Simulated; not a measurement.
# Ra³⁶⁺ in [Ar] 3d10 4s2 4p4 4d10 4f6 5p2: an all-electron calculation

Wanted: eigenvalues, radial structure and energy terms of the radium ion Ra36+.

Method: Dirac Kohn-Sham, BLYP, spin-unpolarised, spherical densities, point nucleus; open shells fill j = l - 1/2 first. Code: a radial shooting solver on a logarithmic mesh, Libxc functionals.

## (1) Starting point

```
element       : radium (Z = 88)
charge        : +36
electrons     : 52
configuration : [Ar] 3d10 4s2 4p4 4d10 4f6 5p2
```

In the logs a row gives level, spin channel, occupation and eigenvalue; Etot, Ekin, Encl (electron-nucleus), Eh (Hartree) and Exc are energies, all in hartree; err is the last residual, it the number of iterations.

## (2) Self-consistent calculation

Input:

```text
Z 88
configuration [Ar] 3d10 4s2 4p4 4d10 4f6 5p2 5s0 5d0
relativity Dirac
functional b88,lyp
spin unpolarised
j_filling energy
nucleus point
c 137.035999084
```

Command:

```
$ python run_ks.py task.json out
```

The same process makes all the runs of this session.

Output:

```text
1s1/2   1   2.0000       -3875.04165498
2s1/2   1   2.0000        -753.31956110
2p1/2   1   2.0000        -727.21725352
2p3/2   1   4.0000        -614.03921040
3s1/2   1   2.0000        -224.61264616
3p1/2   1   2.0000        -212.86530869
3p3/2   1   4.0000        -186.87067118
3d3/2   1   4.0000        -168.12527390
3d5/2   1   6.0000        -162.72583237
4s1/2   1   2.0000         -89.16221422
4p1/2   1   2.0000         -83.93474842
4p3/2   1   2.0000         -76.46404723
4d3/2   1   4.0000         -68.14531238
4d5/2   1   6.0000         -66.66250492
4f5/2   1   6.0000         -56.20693304
4f7/2   1   0.0000         -55.78730456
5p1/2   1   2.0000         -44.00460871
5p3/2   1   0.0000         -41.25521733
5s1/2   1   0.0000         -46.37018079
5d3/2   1   0.0000         -37.50966682
5d5/2   1   0.0000         -36.95507554
Etot -24278.4894442066
Ekin 29278.38986975194
Encl -59531.956048965396
Eh 6360.100135958688
Exc -385.0234009518324
err 2.379925020236626e-09
it 14
```

Residual by iteration: 1.2e+02, 7.1e+01, 2.0e+00, 1.1e+00, 1.1e-01, 1.1e-02, 2.3e-03, 4.5e-06, 4.1e-06, 2.1e-06, 2.2e-06, 7.5e-08, 2.4e-09, 2.4e-09.

## (3) Radial structure

Sizes of the orbitals, from the radial functions (bohr):

```
level  occupation  energy (eV)      <r>  outermost maximum (interpolated)  90 % within  nodes
1s1/2           2      -105445  0.01455                           0.00877       0.0268      0
2s1/2           2       -20499  0.06040                            0.0518       0.0952      1
2p1/2           2     -19788.6  0.04919                            0.0374       0.0828      0
2p3/2           4     -16708.9  0.05887                            0.0458       0.0957      0
3s1/2           2      -6112.0   0.1565                             0.146        0.231      2
3p1/2           2      -5792.4   0.1474                             0.135        0.223      1
3p3/2           4      -5085.0   0.1646                             0.152        0.246      1
3d3/2           4      -4574.9   0.1423                             0.117        0.221      0
3d5/2           6      -4428.0   0.1474                             0.122        0.227      0
4s1/2           2      -2426.2   0.3296                             0.319        0.469      3
4p1/2           2      -2284.0   0.3267                             0.315        0.471      2
4p3/2           2      -2080.7   0.3561                             0.344        0.511      2
4d3/2           4      -1854.3   0.3475                             0.330        0.510      1
4d5/2           6      -1814.0   0.3558                             0.338        0.521      1
4f5/2           6      -1529.5   0.3310                             0.280        0.498      0
4f7/2           0      -1518.0   0.3346                             0.284        0.503      0
5s1/2           0      -1261.8   0.6017                             0.606        0.837      4
5p1/2           2      -1197.4   0.6093                             0.613        0.852      3
5p3/2           0      -1122.6   0.6500                             0.657        0.907      3
5d3/2           0      -1020.7   0.6627                             0.668        0.935      2
5d5/2           0      -1005.6   0.6736                             0.680        0.950      2
```

The radial density on a logarithmic grid:

```
r (bohr)  4πr²ρ (e/bohr)
0.000569           8.361
0.000836           14.36
 0.00123           24.13
 0.00182           39.62
 0.00267           61.37
 0.00391           88.67
 0.00575           116.0
 0.00850           132.4
  0.0125           128.7
  0.0183           117.1
  0.0269           130.4
  0.0398           164.1
  0.0585           154.6
  0.0859           136.9
   0.126           157.1
   0.187           102.4
   0.274           86.49
   0.402           62.06
   0.590           14.75
   0.874           1.677
    1.28         0.02411
```

Radial Coulomb (F) and exchange (G) integrals, eV:

```
integral        shells   value
      F0  5p1/2, 5p1/2  39.973
      F2  5p1/2, 5p1/2  21.227
      F0  5p1/2, 4f5/2  48.240
      F2  5p1/2, 4f5/2  16.951
      G2  5p1/2, 4f5/2   5.152
      G4  5p1/2, 4f5/2   4.904
      F0  5p1/2, 4d5/2  47.580
      F2  5p1/2, 4d5/2  17.755
      G1  5p1/2, 4d5/2   5.274
      G3  5p1/2, 4d5/2   5.383
```

X-ray form factor f at sin θ/λ (1/Å): 0.05: 51.92, 0.15: 51.30, 0.25: 50.09, 0.4: 47.36, 0.6: 42.56, 1: 32.18, 1.5: 22.44.

## (4) Summary of results

| quantity | value |
| --- | --- |
| total energy | -24278.4894 hartree |
| exchange-correlation share of it | 1.59 % |
| −T/E | 1.2059 |
| highest occupied level | 5p1/2, -1197.4 eV |
| most extended occupied level | 5p1/2, <r> = 0.609 bohr |
| radius at density 0.001 e/bohr³ | 1.29 bohr |
| maxima of the radial density | 4 |

**Reading.** The radial density shows 4 maxima for 5 occupied principal shells; where shells overlap, one shows as a shoulder or not at all. −T/E is 1.206: with relativity the kinetic term as defined here no longer equals −E. This is not the tabulated ground configuration, so its levels and sizes aren't those of the ground state, and no measured value stands beside it.

The run behind this needed 0.13 s (wall time) on one thread (processor not recorded).
